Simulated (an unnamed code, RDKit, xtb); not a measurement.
# C4H5NOS2: ranking a sample of isomers, part 2 of 2

A sample of isomers of C4H5NOS2 is drawn. Aim: find which of them has the lowest free energy at 298.15 K, then its properties. The sample is small against all isomers, and the most stable one of this formula need not be in it.

xtb, the unnamed code and PySCF; isolated molecules. The steps go on from the part before.

**10. c029b at MP2/def2-TZVPP**

Input file input.yaml:

```yaml
crystal:
  periodic: [false, false, false]
  atoms:
    - {symbol: C, position_ang: [-1.172148, 2.010254, 0.575229]}
    - {symbol: C, position_ang: [-0.191417, -0.420325, 1.272132]}
    - {symbol: C, position_ang: [1.447166, -1.327565, 0.082855]}
    - {symbol: C, position_ang: [1.304272, -2.343758, 1.007098]}
    - {symbol: "N", position_ang: [0.599046, -0.254653, 0.246474]}
    - {symbol: O, position_ang: [1.951431, -3.521711, 1.151116]}
    - {symbol: S, position_ang: [-1.420963, 0.713754, 1.824083]}
    - {symbol: S, position_ang: [0.034841, -1.945855, 2.157241]}
    - {symbol: H, position_ang: [-0.141222, 2.407167, 0.630964]}
    - {symbol: H, position_ang: [-1.352477, 1.608374, -0.439364]}
    - {symbol: H, position_ang: [-1.905600, 2.803250, 0.813544]}
    - {symbol: H, position_ang: [2.175545, -1.335659, -0.741960]}
    - {symbol: H, position_ang: [2.618071, -3.587261, 0.441134]}
basis:
  gaussian:
    orbitals: def2-TZVPP
correlation:
  method: mp2
  frozen_orbitals: {"N": 1, S: 5, C: 1, H: 0, O: 1}
```

Command:

```
$ dft run input.yaml --threads 4 --pin off --max-ram 7830MiB --events-out events.jsonl --progress --plain --runs-dir runs
```

The program printed:

```text
Warning: RAYON_NUM_THREADS=4 ignored (pool sized by the plan → 4); use --threads N
Functional definition: HF
  name "HF"
  exchange = exact_x
  correlation = 0
2064 factors; integrals over basis functions are off by at most 1.2e-3 eV
mean field evaluation 1: about -29350.9211 eV, gradient 4.6e1 eV
mean field evaluation 2: about -29351.5073 eV, gradient 4.6e1 eV
mean field evaluation 4: about -29356.8147 eV, gradient 7.0e0 eV
mean field evaluation 8: about -29357.0089 eV, gradient 7.1e-1 eV
mean field evaluation 16: about -29357.0128 eV, gradient 2.7e-6 eV
mean field -29357.01283592 eV, -1078.8503228219 hartree, gradient 2.6e-6 eV, S^2 0.000000; 0 other end points of the search recorded, 0 dependent functions left out; unrestricted orbitals would lower it
16 core orbitals not correlated: weight in the atoms' cores, before any rotation towards them, 1.000 or more for the frozen orbitals, at most 0.000 for the correlated occupied ones
reference -29357.01283592 eV, -1078.8503228219 hartree; 22, 22 occupied and 302, 302 virtual orbitals, 2064 factors
second order -38.99021523 eV of doubles, -0.00000000 eV of singles
Total energy: -29396.00305114 eV, -1080.2831868030 hartree
```

It took 14 s on 4 threads of Arm Neoverse V1, shared host; peak memory 1.2 GiB.

**11. c670a at CCSD(T)/def2-SVP**

Input file input.yaml:

```yaml
basis:
  gaussian: {orbitals: def2-SVP}
crystal:
  periodic: [false, false, false]
  atoms:
    - {symbol: C, position_ang: [-1.704851, -2.878766, -1.493161]}
    - {symbol: C, position_ang: [-0.082138, -0.419097, 0.703514]}
    - {symbol: C, position_ang: [-0.373365, 0.425779, 1.825663]}
    - {symbol: C, position_ang: [-0.079285, 0.465204, -0.353554]}
    - {symbol: "N", position_ang: [-0.523633, 1.689615, 1.467058]}
    - {symbol: O, position_ang: [-0.345964, 1.713197, 0.093466]}
    - {symbol: S, position_ang: [0.098807, -2.728227, -1.234841]}
    - {symbol: S, position_ang: [0.202339, -2.165455, 0.766809]}
    - {symbol: H, position_ang: [-1.831451, -3.195038, -2.548783]}
    - {symbol: H, position_ang: [-2.137266, -3.646334, -0.824070]}
    - {symbol: H, position_ang: [-2.208690, -1.904419, -1.342805]}
    - {symbol: H, position_ang: [-0.475113, 0.149643, 2.883538]}
    - {symbol: H, position_ang: [0.084771, 0.340727, -1.429115]}
correlation: {method: ccsd_t, frozen_orbitals: {"N": 1, S: 5, C: 1, H: 0, O: 1}}
```

Command:

```
$ dft run input.yaml --threads 4 --pin off --max-ram 7830MiB --events-out events.jsonl --progress --plain --runs-dir runs
```

The program printed, cut to the lines that bear on the results:

```text
Warning: RAYON_NUM_THREADS=4 ignored (pool sized by the plan → 4); use --threads N
[... 2 set-up lines as earlier in the session ...]
[...]
1438 factors; integrals over basis functions are off by at most 1.5e-3 eV
[...]
mean field -29339.12659078 eV, -1078.1930154367 hartree, gradient 2.5e-6 eV, S^2 0.000000; 0 other end points of the search recorded, 0 dependent functions left out; unrestricted orbitals would lower it
16 core orbitals not correlated: weight in the atoms' cores, before any rotation towards them, 1.000 or more for the frozen orbitals, at most 0.000 for the correlated occupied ones
reference -29339.12659078 eV, -1078.1930154367 hartree; 22, 22 occupied and 107, 107 virtual orbitals, 1438 factors
second order -31.08020118 eV of doubles, -0.00000000 eV of singles
cycle   1  -31.30419342 eV  change   -2.2e-1 eV  update   1.5e-1
[...]
cycle  10  -32.49202155 eV  change   -8.5e-7 eV  update   3.2e-5
perturbative correction -1.33234487 eV, -0.0489627710 hartree
Total energy: -29372.95095720 eV, -1079.4360379757 hartree
```

Run time: 36 s. Hardware: 4 threads of Arm Neoverse V1, shared host; peak memory 1.2 GiB.

For c029b, c670a, c270a the log finds that unrestricted Hartree-Fock orbitals lie lower, a sign to watch the closed-shell reference there.

**12. Free energies and the winner**

Energies in kcal/mol from c029b; G adds the thermal terms to the CCSD(T)/def2-SVP + MP2/def2-TZVPP - MP2/def2-SVP energy. The columns left of the relaxed level are at the tight-binding geometries.

| label | SMILES | spin | GFN2-xTB | HF/STO-3G | r2SCAN-D4/def2-SVP | PBE-D3(BJ)/def2-SVP | HF/def2-SVP | MP2/def2-SVP | CCSD(T)/def2-SVP + MP2/def2-TZVPP - MP2/def2-SVP | G | share at equilibrium | T1 |
| --- | --- | --- | --- | --- | --- | --- | --- | --- | --- | --- | --- | --- |
| c029b | CSc1ncc(O)s1 | singlet | 0.0 | 0.0 | 0.0 | 0.0 | 0.0 | 0.0 | 0.0 | 0.0 | 100.0 % | 0.013 |
| c270a | C[S@](=O)c1cscn1 | singlet | 15.7 | 114.5 | 30.8 | 27.6 | 37.8 | 31.9 | 14.3 | 14.4 | < 0.1 % | 0.017 |
| c670a | CSSc1cnoc1 | singlet | 15.3 | 11.2 | 29.0 | 25.8 | 29.7 | 31.1 | 25.8 | 26.1 | < 0.1 % | 0.015 |

Lowest found: c029b, `CSc1ncc(O)s1`, a singlet. Bond lengths: C3–C4 1.381 Å, C2–N5 1.305 Å, C3–N5 1.377 Å, C4–O6 1.352 Å, C1–S7 1.817 Å, C2–S7 1.761 Å, C2–S8 1.778 Å, C4–S8 1.759 Å, C1–H9 1.106 Å, C1–H10 1.106 Å, C1–H11 1.106 Å, C3–H12 1.100 Å, O6–H13 0.976 Å. Some angles: C3–C4–O6 131.5°, C3–C4–S8 110.2°, O6–C4–S8 118.2°, C4–C3–N5 115.5°, C2–N5–C3 111.5°, N5–C2–S7 126.0°, N5–C2–S8 115.0°, S7–C2–S8 119.0°, C1–S7–C2 98.5°, C2–S8–C4 87.7°.

```xyz
13

C    -1.1721    2.0103    0.5752
C    -0.1914   -0.4203    1.2721
C     1.4472   -1.3276    0.0829
C     1.3043   -2.3438    1.0071
N     0.5990   -0.2547    0.2465
O     1.9514   -3.5217    1.1511
S    -1.4210    0.7138    1.8241
S     0.0348   -1.9459    2.1572
H    -0.1412    2.4072    0.6310
H    -1.3525    1.6084   -0.4394
H    -1.9056    2.8032    0.8135
H     2.1755   -1.3357   -0.7420
H     2.6181   -3.5873    0.4411
```

**13. What came out**

This closing draws on all 2 parts.

```
                                 quantity                                                                     value
                   lowest structure found                                                     CSc1ncc(O)s1, singlet
                            next finalist                      C[S@](=O)c1cscn1, singlet, 14.4 kcal/mol higher in G
share at equilibrium, among the finalists                                                                   100.0 %
                                   funnel  16 starts, 16 minima at GFN2-xTB, 15 screening runs, 3 relaxed, 3 ranked
```

The lowest structure found is `CSc1ncc(O)s1`. Among the finalists first place is clear (14.4 kcal/mol); structures outside the list aren't covered. GFN2-xTB, HF/STO-3G, r2SCAN-D4/def2-SVP, PBE-D3(BJ)/def2-SVP, HF/def2-SVP and MP2/def2-SVP already put its bonding pattern lowest among the structures in one piece. The search is not exhaustive (a finite list of starts, one conformer a finalist), so a lower isomer can't be ruled out. Only 9 drawn patterns were tried, so whole families of isomers are missing, and the result ranks this sample alone. The lowest isomer need not be the one that is made and kept in a bottle, which depends on barriers.
